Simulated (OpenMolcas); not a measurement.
# Si2H3F3 (SMILES F[Si](F)(F)[SiH3]): a chain of runs

Aim: the energy (HF/ANO-RCC-MB), then a single-point energy (CASSCF(2,2)/ANO-RCC-VDZP), then an energy scan (CASPT2(2,2)/ANO-RCC-VDZP), then the energy along one coordinate (SC-NEVPT2(2,2)/ANO-RCC-VDZP), then the energy along one coordinate (MC-PDFT[tPBE](2,2)/ANO-RCC-VDZP) of Si2H3F3. 

Program for the calculation: OpenMolcas 26.06.

## Step 1: The molecule

Si2H3F3 has 8 atoms, charge 0, and is taken as a singlet. SMILES: `F[Si](F)(F)[SiH3]`. The coordinates come from a PBE0-D4/def2-TZVP relaxation.

Bond lengths: F1–Si2 1.582 Å, Si2–F3 1.582 Å, Si2–F4 1.582 Å, Si2–Si5 2.328 Å, Si5–H6 1.484 Å, Si5–H7 1.484 Å, Si5–H8 1.484 Å. Some angles: F1–Si2–F3 107.0°, F1–Si2–F4 107.0°, F1–Si2–Si5 111.9°, F3–Si2–F4 107.0°, F3–Si2–Si5 111.9°, F4–Si2–Si5 111.9°, Si2–Si5–H6 108.7°, Si2–Si5–H7 108.7°, Si2–Si5–H8 108.7°, H6–Si5–H7 110.2°.

## Step 2: A single-point energy at HF/ANO-RCC-MB (DKH2) (run 1)

struct.xyz reads:

```xyz
8

F      1.310500    -1.060500     1.504800
Si     0.534400    -0.990500     0.128500
F     -0.479300    -2.204500     0.107900
F      1.595600    -1.255900    -1.013900
Si    -0.550700     1.050400    -0.152600
H     -1.525600     1.227900     0.951900
H      0.460600     2.135800    -0.122800
H     -1.253300     1.040400    -1.459500
```

step1.inp reads:

```
&GATEWAY
  COORD
  struct.xyz
  BASIS
  ANO-RCC-MB
  GROUP
  NoSym

&SEWARD

&SCF
  PRORBITALS
  0

&LOCALISATION
  OCCUPIED
  FREEZE
  PIPEK-MEZEY

&LOCALISATION
  FILEORB
  $Project.LocOrb
  VIRTUAL
  PIPEK-MEZEY
```

Command:

```console
$ export MOLCAS_MEM=1860
$ pymolcas step1.inp > step1.log
```

Output (excerpt; [...] marks lines left out):

```text
--- Start Module: gateway ---
[...]
--- Stop Module: gateway /rc=_RC_ALL_IS_WELL_ ---
[...]
      Basis functions           36
[...]
       Convergence after   8 Iterations
[...]
::    Total SCF energy                               -879.2762639635
[...]
      Total spin, S                                     0.0000000000
[...]
      Total electronic charge=   58.000000
      Total            charge=   -0.000000
[...]
      Dipole Moment (debye):
      Origin of the operator (angstrom)=    0.3735   -0.6879    0.0868
                   X= -1.2194E+00               Y=  2.2943E+00               Z= -3.1567E-01           Total=  2.6174E+00
      Quadrupole Moment (debye*angstrom):
[...]
--- Start Module: localisation ---
[...]
--- Stop Module: localisation /rc=_RC_ALL_IS_WELL_ ---
--- Start Module: localisation ---
[...]
--- Stop Module: localisation /rc=_RC_ALL_IS_WELL_ ---
[...]
```

Wall time 8.7 s (1 thread of AMD EPYC 7R43 (Zen 3), shared host); peak memory 0.38 GiB.

## Step 3: A single-point energy at CASSCF(2,2)/ANO-RCC-VDZP (DKH2, RICD fitting) (run 2)

struct.xyz is that of step 2.

step2.input reads:

```
>>> EXPORT MOLCAS_PRINT=2
&GATEWAY
Coord = struct.xyz
Basis = ANO-RCC-MB
Group = NoSym
&SEWARD
&RASSCF
FileOrb = $CurrDir/step1.LocOrb
Alter = 2
1 28 29
1 30 35
Spin = 1
Nactel = 2 0 0
Inactive = 28
Ras2 = 2
OrbListing = Nothing
>>> COPY $Project.RunFile RUNFIL1
>>> COPY $Project.RasOrb INPORB
&GATEWAY
Coord = struct.xyz
Basis = ANO-RCC-VDZP
Group = NoSym
RICD
&SEWARD
>>> COPY $Project.RunFile RUNFIL2
&EXPBAS
&RASSCF
FileOrb = $Project.ExpOrb
Spin = 1
Nactel = 2 0 0
Inactive = 28
Ras2 = 2
OrbListing = Nothing
OrbAppear = Compact
```

Command:

```console
$ export MOLCAS_MEM=1860
$ pymolcas step2.input > step2.log
```

Output (excerpt; [...] marks lines left out):

```text
--- Start Module: gateway ---
[...]
      Basis functions           36
[...]
      Number of active orbitals                  2
[...]
      Spin quantum number                      0.0
[...]
      Active orbitals                            2
[...]
      Number of CSFs                             3
[...]
      Number of root(s) required                 1
[...]
      Convergence after  9 iterations
[...]
      printout of CI-coefficients larger than  0.05 for root  1
      energy=    -879.290424
      conf/sym  11     Coeff  Weight
             1  20   0.99358 0.98720
             3  02  -0.11313 0.01280
      Natural orbitals and occupation numbers for root  1
      sym 1:   1.974404   0.025596
      ************************************************************************************************************************
      *                                                    Final results                                                     *
[...]
::    RASSCF root number  1 Total energy:   -879.29042427
[...]
      Basis functions           93
[...]
      Convergence after 13 iterations
[...]
::    RASSCF root number  1 Total energy:   -879.73408813
[...]
      Total electronic charge=   58.000000
      Total            charge=   -0.000000
[...]
```

Wall time 24 s (1 thread of AMD EPYC 7R43 (Zen 3), shared host); peak memory 0.38 GiB.

## Step 4: An energy scan at CASPT2(2,2)/ANO-RCC-VDZP (DKH2, RICD fitting, ipea shift 0.25 Eh, pt2 variant SS) (run 3)

step3.input reads:

```
>>> EXPORT MOLCAS_PRINT=2
>>> COPY $CurrDir/step2.RasOrb $Project.RasOrb
>>> ForEach K in (1, 2, 3, 4, 5, 6, 7, 8, 9)
&GATEWAY
Coord=$CurrDir/point$K.xyz
Basis=ANO-RCC-VDZP
Group=NoSym
RICD
&SEWARD
&RASSCF
FileOrb=$Project.RasOrb
Spin=1
Nactel=2 0 0
Inactive=28
Ras2=2
OrbListing=Nothing
OrbAppear=Compact
&CASPT2
Imaginary=0.2
Frozen=13
>>> EndDo
```

Command:

```console
$ export MOLCAS_MEM=1860
$ pymolcas step3.input > step3.log
```

Output:

```text
--- Start Module: gateway ---

                                              &GATEWAY

                       available to each process: 1.9 GB of memory, 1 thread

++    Symmetry information:
      ---------------------

                    Character Table for C1

                             E
                    a        1  x, y, xy, Rz, z, xz, Ry, yz, Rx, I
--

++    Basis set information:
      ----------------------

      Basis set label: F.ANO-RCC...3S2P1D.

      Electronic valence basis set:
      ------------------
      Associated Effective Charge   9.000000 au
      Associated Actual Charge      9.000000 au
      Nuclear Model: Point charge

      Shell  nPrim  nBasis  Cartesian Spherical Contaminant
         s      14       3        X
         p       9       2        X
         d       4       1                 X

      Basis set label: SI.ANO-RCC...4S3P1D.

      Electronic valence basis set:
      ------------------
      Associated Effective Charge  14.000000 au
      Associated Actual Charge     14.000000 au
      Nuclear Model: Point charge

      Shell  nPrim  nBasis  Cartesian Spherical Contaminant
         s      17       4        X
         p      12       3        X
         d       5       1                 X

      Basis set label: F.ANO-RCC...3S2P1D.

      Electronic valence basis set:
      ------------------
      Associated Effective Charge   9.000000 au
      Associated Actual Charge      9.000000 au
      Nuclear Model: Point charge

      Shell  nPrim  nBasis  Cartesian Spherical Contaminant
         s      14       3        X
         p       9       2        X
         d       4       1                 X

      Basis set label: SI.ANO-RCC...4S3P1D.

      Electronic valence basis set:
      ------------------
      Associated Effective Charge  14.000000 au
      Associated Actual Charge     14.000000 au
      Nuclear Model: Point charge

      Shell  nPrim  nBasis  Cartesian Spherical Contaminant
         s      17       4        X
         p      12       3        X
         d       5       1                 X

      Basis set label: H.ANO-RCC...2S1P.

      Electronic valence basis set:
      ------------------
      Associated Effective Charge   1.000000 au
      Associated Actual Charge      1.000000 au
      Nuclear Model: Point charge

      Shell  nPrim  nBasis  Cartesian Spherical Contaminant
         s       8       2        X
         p       4       1        X
--

++    Molecular structure info:
      -------------------------

                    ************************************************
                    **** Cartesian Coordinates / bohr, angstrom ****
                    ************************************************

     Center  Label                x              y              z                     x              y              z
        1      F1               2.291661      -1.970404       3.053053              1.212695      -1.042693       1.615606
        2      SI2              0.825045      -1.838123       0.452223              0.436595      -0.972693       0.239306
        3      F3              -1.090570      -4.132251       0.413294             -0.577105      -2.186693       0.218706
[... 4 lines of this table left out ...]
        8      H8              -2.553218       1.999721      -2.548662             -1.351105       1.058207      -1.348694

                    ***************************************
                    *    InterNuclear Distances / bohr    *
                    ***************************************

               1 F1            2 SI2           3 F3            4 F4            5 SI5           6 H6
    1 F1       0.000000
    2 SI2      2.988776        0.000000
    3 F3       4.804310        2.989000        0.000000
    4 F4       4.804259        2.988911        4.804324        0.000000
    5 SI5      6.171898        4.400154        6.172012        6.172050        0.000000
    6 H6       6.838187        5.732013        6.838788        8.163757        2.522785        0.000000
    7 H7       6.965825        5.928547        8.403406        6.965355        2.804005        4.371791
    8 H8       8.403212        5.928493        6.965171        6.965835        2.804021        4.371757

               7 H7            8 H8
    7 H7       0.000000
    8 H8       4.599502        0.000000

                    *******************************************
                    *    InterNuclear Distances / angstrom    *
                    *******************************************

               1 F1            2 SI2           3 F3            4 F4            5 SI5           6 H6
    1 F1       0.000000
    2 SI2      1.581592        0.000000
    3 F3       2.542332        1.581710        0.000000
    4 F4       2.542305        1.581664        2.542339        0.000000
    5 SI5      3.266028        2.328461        3.266088        3.266108        0.000000
    6 H6       3.618613        3.033251        3.618931        4.320074        1.335000        0.000000
    7 H7       3.686156        3.137252        4.446891        3.685907        1.483816        2.313452
    8 H8       4.446788        3.137223        3.685810        3.686161        1.483824        2.313434

               7 H7            8 H8
    7 H7       0.000000
    8 H8       2.433952        0.000000

[... 155 lines left out ...]
      Convergence after 12 iterations
[... 12 lines left out ...]
      conf/sym  11     Coeff  Weight
[... 14 lines left out ...]
      RASSCF energy for state  1                   -879.72279504
[... 42 lines left out ...]
      Dipole Moment (debye):
[... 116 lines left out ...]
      Imaginary shift                            0.20
[... 51 lines left out ...]
      Total energy:            -880.4818706544
[... 309 lines left out ...]
                                         RASSCF iterations: Energy and convergence statistics
[... 21 lines left out ...]
      energy=    -879.734090
[... 11 lines left out ...]
++    Final optimization conditions:
[... 17 lines left out ...]
      Von Neumann Entropy (Root   1) =  0.07799
[... 103 lines left out ...]
 ###    WARNING: User changed nr of frozen orbitals.                         ###
[... 88 lines left out ...]
      Reference energy:        -879.7340896868
[... 242 lines left out ...]
      Nuclear repulsion energy =  315.88538696
[... 89 lines left out ...]
      printout of CI-coefficients larger than  0.05 for root  1
[... 9 lines left out ...]
      *                                                    Final results                                                     *
[... 19 lines left out ...]
::    RASSCF root number  1 Total energy:   -879.72966398
[... 92 lines left out ...]
      Spin density orbitals for root   1 are written to the SPDORB.1 file
[... 98 lines left out ...]
  FINAL CASPT2 RESULT:
[... 26 lines left out ...]
::    CASPT2 Root  1     Total energy:   -880.48663001
[... 304 lines left out ...]
      Note: transformation to natural orbitals
[... 8 lines left out ...]
      Natural orbitals and occupation numbers for root  1
[... 20 lines left out ...]
      Final state energy(ies):
[... 94 lines left out ...]
      Natural orbitals for root   1 are written to the RASORB.1 file
[... 72 lines left out ...]
 Compute H0 matrices for state    1
[... 33 lines left out ...]
      Reference weight:           0.82744
[... 315 lines left out ...]
      Convergence after 10 iterations
[... 12 lines left out ...]
      conf/sym  11     Coeff  Weight
[... 14 lines left out ...]
      RASSCF energy for state  1                   -879.67679133
[... 42 lines left out ...]
      Dipole Moment (debye):
[... 116 lines left out ...]
      Imaginary shift                            0.20
[... 49 lines left out ...]
      Total energy:            -880.4308888944
[... 307 lines left out ...]
                                         RASSCF iterations: Energy and convergence statistics
[... 21 lines left out ...]
      energy=    -879.641904
[... 11 lines left out ...]
++    Final optimization conditions:
[... 17 lines left out ...]
      Von Neumann Entropy (Root   1) =  0.47934
[... 103 lines left out ...]
 ###    WARNING: User changed nr of frozen orbitals.                         ###
[... 86 lines left out ...]
      Reference energy:        -879.6419044637
[... 242 lines left out ...]
      Nuclear repulsion energy =  312.47390897
[... 89 lines left out ...]
      printout of CI-coefficients larger than  0.05 for root  1
[... 9 lines left out ...]
      *                                                    Final results                                                     *
[... 19 lines left out ...]
::    RASSCF root number  1 Total energy:   -879.61630986
[... 92 lines left out ...]
      Spin density orbitals for root   1 are written to the SPDORB.1 file
[... 96 lines left out ...]
  FINAL CASPT2 RESULT:
[... 26 lines left out ...]
::    CASPT2 Root  1     Total energy:   -880.36758877
[... 304 lines left out ...]
      Note: transformation to natural orbitals
[... 8 lines left out ...]
      Natural orbitals and occupation numbers for root  1
[... 20 lines left out ...]
      Final state energy(ies):
[... 94 lines left out ...]
      Natural orbitals for root   1 are written to the RASORB.1 file
[... 72 lines left out ...]
 Compute H0 matrices for state    1
[... 32 lines left out ...]
      Reference weight:           0.82751
[... 315 lines left out ...]
      Convergence after  8 iterations
[... 12 lines left out ...]
      conf/sym  11     Coeff  Weight
[... 14 lines left out ...]
      RASSCF energy for state  1                   -879.59952332
[... 42 lines left out ...]
      Dipole Moment (debye):
[... 31 lines left out ...]
++    Natural Bond Order analysis
      ---------------------------
      Based on LoProp computed density
      -------------------------------------------------------------------------------------
      Atom A       Atom B       Bond Order
        SI2          SI5            0.814
      -------------------------------------------------------------------------------------
      NBO located      1.628 electrons involved in    1 bonds.
      NBO located      1.000 non-bonded electrons on atom F1
      NBO located      0.987 non-bonded electrons on atom F1
      NBO located      0.976 non-bonded electrons on atom SI2
      NBO located      1.000 non-bonded electrons on atom SI2
      NBO located      0.998 non-bonded electrons on atom SI2
      NBO located      0.997 non-bonded electrons on atom SI2
      NBO located      0.997 non-bonded electrons on atom SI2
      NBO located      1.000 non-bonded electrons on atom F3
      NBO located      0.989 non-bonded electrons on atom F3
      NBO located      1.000 non-bonded electrons on atom F4
      NBO located      0.992 non-bonded electrons on atom F4
      NBO located      0.985 non-bonded electrons on atom SI5
      NBO located      0.999 non-bonded electrons on atom SI5
      NBO located      1.000 non-bonded electrons on atom SI5
      NBO located      1.000 non-bonded electrons on atom SI5
      NBO located      1.000 non-bonded electrons on atom SI5
      The remaining   13.315 electrons are to be considered as diffuse
--

--

      Average orbitals are written to the RASORB file
      Natural orbitals for root   1 are written to the RASORB.1 file
      Spin density orbitals for root   1 are written to the SPDORB.1 file

--- Stop Module: rasscf /rc=_RC_ALL_IS_WELL_ ---
--- Module rasscf spent 4 seconds ---

--- Start Module: caspt2 ---

                                              &CASPT2

                       available to each process: 1.9 GB of memory, 1 thread

 ###############################################################################
 ###    WARNING: User changed nr of frozen orbitals.                         ###
 ###############################################################################

++    Wave function specifications:
      -----------------------------

      Number of closed shell electrons          30
      Number of electrons in active shells       2
      Max number of holes in RAS1 space          0
      Max number of electrons in RAS3 space      0
      Number of inactive orbitals               15
      Number of active orbitals                  2
      Number of secondary orbitals              63
      Spin quantum number                      0.0
      State symmetry                             1
      Number of CSFs                             3
      Number of CASSCF root(s) available         1
      CASPT2 state passed to geometry opt.       1
      A file JOBMIX will be created
      This is a CASSCF or RASSCF reference function
--

++    Orbital specifications:
      -----------------------

      Symmetry species                           1
                                                 a
      Frozen orbitals                           13
      Inactive orbitals                         15
      Active orbitals                            2
      Secondary orbitals                        63
      Deleted orbitals                           0
      Number of basis functions                 93
--

++    CASPT2 specifications:
      ----------------------

      Type of calculation                        SS-CASPT2
      Fock operator                              state-specific
      IPEA shift                                 0.25
      Real shift                                 0.00
      Imaginary shift                            0.20
      The input orbitals will be transformed to quasi-canonical
--

--------------------------------------------------------------------------------
 Estimated memory requirements:
  POLY3 :                   250070
  RHS:                      759440
  SIGMA :                   733840
  PRPCTL:                        0
 Available workspace:    232485138

++ CASPT2 computation for group   1

********************************************************************************
 Multi-State initialization phase begins for group   1
--------------------------------------------------------------------------------
********************************************************************************
 Compute H0 matrices for state    1
--------------------------------------------------------------------------------
--------------------------------------------------------------------------------
 H0 matrices have been computed.

********************************************************************************
  CASPT2 EQUATION SOLUTION
--------------------------------------------------------------------------------

  Total nr of CASPT2 parameters:
   Before reduction:      611055
   After  reduction:      600477

 Variance of |WF0>:       3.4232015510

 The contributions to the second order correlation energy in atomic units.
-----------------------------------------------------------------------------------------------------------------------------
  IT.      VJTU        VJTI        ATVX        AIVX        VJAI        BVAT        BJAT        BJAI        TOTAL       RNORM
-----------------------------------------------------------------------------------------------------------------------------
   1    -0.000000   -0.000009   -0.000000   -0.002927   -0.005619   -0.000061   -0.018575   -0.719480   -0.746671    0.000890
   2    -0.000000   -0.000009   -0.000000   -0.002957   -0.005622   -0.000061   -0.018584   -0.719488   -0.746722    0.000089
   3    -0.000000   -0.000009   -0.000000   -0.002958   -0.005621   -0.000061   -0.018584   -0.719487   -0.746720    0.000007
-----------------------------------------------------------------------------------------------------------------------------

  FINAL CASPT2 RESULT:

      Reference energy:        -879.5995233086
      E2 (Non-variational):      -0.7467193834
      Shift correction:          -0.0030072919
      E2 (Variational):          -0.7497266753
      Total energy:            -880.3492499840
      Residual norm:              0.0000006861
      Reference weight:           0.82769

      Contributions to the CASPT2 correlation energy
      Active & Virtual Only:         -0.0000609518
      One Inactive Excited:          -0.0215414230
      Two Inactive Excited:          -0.7251170086

++ Denominators, etc.
--------------------------------------------------------------------------------------------------------------
 Report on small energy denominators, large coefficients, and large energy contributions.
CASE  SYMM ACTIVE-MIX  NON-ACTIVE INDICES          DENOMINATOR     RHS VALUE       COEFFICIENT     CONTRIBUTION
BJAIP    1  Se1.032 In1.028 Se1.032 In1.028         1.17620822      0.03452837     -0.02851476     -0.00098457
BJAIP    1  Se1.034 In1.028 Se1.034 In1.028         1.29309467      0.03355052     -0.02536300     -0.00085094
--

   (Skipping property calculation,
    use PROP keyword to activate)
--

  Total CASPT2 energies:
::    CASPT2 Root  1     Total energy:   -880.34924998

  A NEW JOBIPH FILE NAMED 'JOBMIX' IS PREPARED.
********************************************************************************
--- Stop Module: caspt2 /rc=_RC_ALL_IS_WELL_ ---
--- Module caspt2 spent 1 second ---

>>> END FOREACH

.##################.
.# Happy landing! #.
.##################.

    Timing: Wall=131.80 User=119.91 System=10.84
```

Run time: 2.2 min. Hardware: 1 thread of AMD EPYC 7R43 (Zen 3), shared host; peak memory 0.081 GiB.

The scan, from its lowest point:

```
H6–Si5 (Å)  energy (kJ/mol)
     1.335             26.7
     1.484              0.0
     1.632             14.2
     1.855             70.3
     2.152            160.6
     2.523            256.1
     2.968            326.7
     3.561            364.0
     4.452            374.9
```

(Continued in part 2 of 3.)
